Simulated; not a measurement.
# AlHgF5: the cost of one run

Program: an electronic-structure code. Level of theory: DFT PBE, scalar-relativistic, plane waves, PAW. These are calculated values, not measurements.

### 1 The starting structure

Symmetry: P4/mmm, No. 123, tetragonal system. The conventional cell has a = 3.848 Å, b = 3.848 Å, c = 6.178 Å, α = 90.00°, β = 90.00°, γ = 90.00°. Around Al (site symmetry 4/mmm) lie 12 F at 2.70 to 2.72 Å and 2 Hg at 3.09 Å. Hg (site symmetry 4/mmm) is surrounded by 8 F at 2.26 Å. F (site symmetry 4/mmm) is surrounded by 8 F at 2.70 Å and 4 Al at 2.72 Å. Around F (site symmetry 2mm) lie 2 Hg at 2.26 Å and 2 Al at 2.70 Å.

Coordinates:

```
Al Hg F
1.0
     3.84828    0.00000    0.00000
     0.00000    3.84828    0.00000
     0.00000    0.00000    6.17837
Al Hg F
1 1 5
Direct
  0.00000 0.00000 0.00000
  0.00000 0.00000 0.50000
  0.50000 0.50000 0.00000
  0.50000 0.00000 0.30735
  0.00000 0.50000 0.30735
  0.50000 0.00000 0.69265
  0.00000 0.50000 0.69265
```

(A quick probe on a coarse mesh, which set the mesh and smearing, is not shown.)

### 3 Coarse relaxation

Input file input.yaml:

```yaml
crystal:
  lattice:
    - [3.8482774692, 0.0, 0.0]
    - [0.0, 3.8482774692, 0.0]
    - [0.0, 0.0, 6.1783681469]
  atoms:
    - { symbol: Al, position: [0.0, 0.0, 0.0] }
    - { symbol: Hg, position: [0.0, 0.0, 0.5] }
    - { symbol: F, position: [0.5, 0.5, 0.0] }
    - { symbol: F, position: [0.5, 0.0, 0.30735] }
    - { symbol: F, position: [0.0, 0.5, 0.30735] }
    - { symbol: F, position: [0.5, 0.0, 0.69265] }
    - { symbol: F, position: [0.0, 0.5, 0.69265] }
basis:
  ecutwfc: 420
kpoints:
  mp_grid: { grid: [4, 4, 4] }
hamiltonian:
  xc: pbe
scf:
  occupations: { method: gaussian, width: 0.1 }
  lower_state_search: "off"
output:
  forces: true
  stress: true
  eigenvalues: true
relax:
  adjacent_minimum: "off"
  f_tol: 0.04
  max_steps: 70
  cell: { stress_tol: 0.4 }
```

The run is started by

```sh
$ dft run input.yaml --threads 1 --pin off --max-ram 2560MiB --backend cpu --events-out ev --progress --plain --runs-dir out
```

What time and memory should one allow on 1 thread of AMD EPYC 9R45 (Zen 5), shared host?

About 13 s, with a peak of 0.45 GiB.
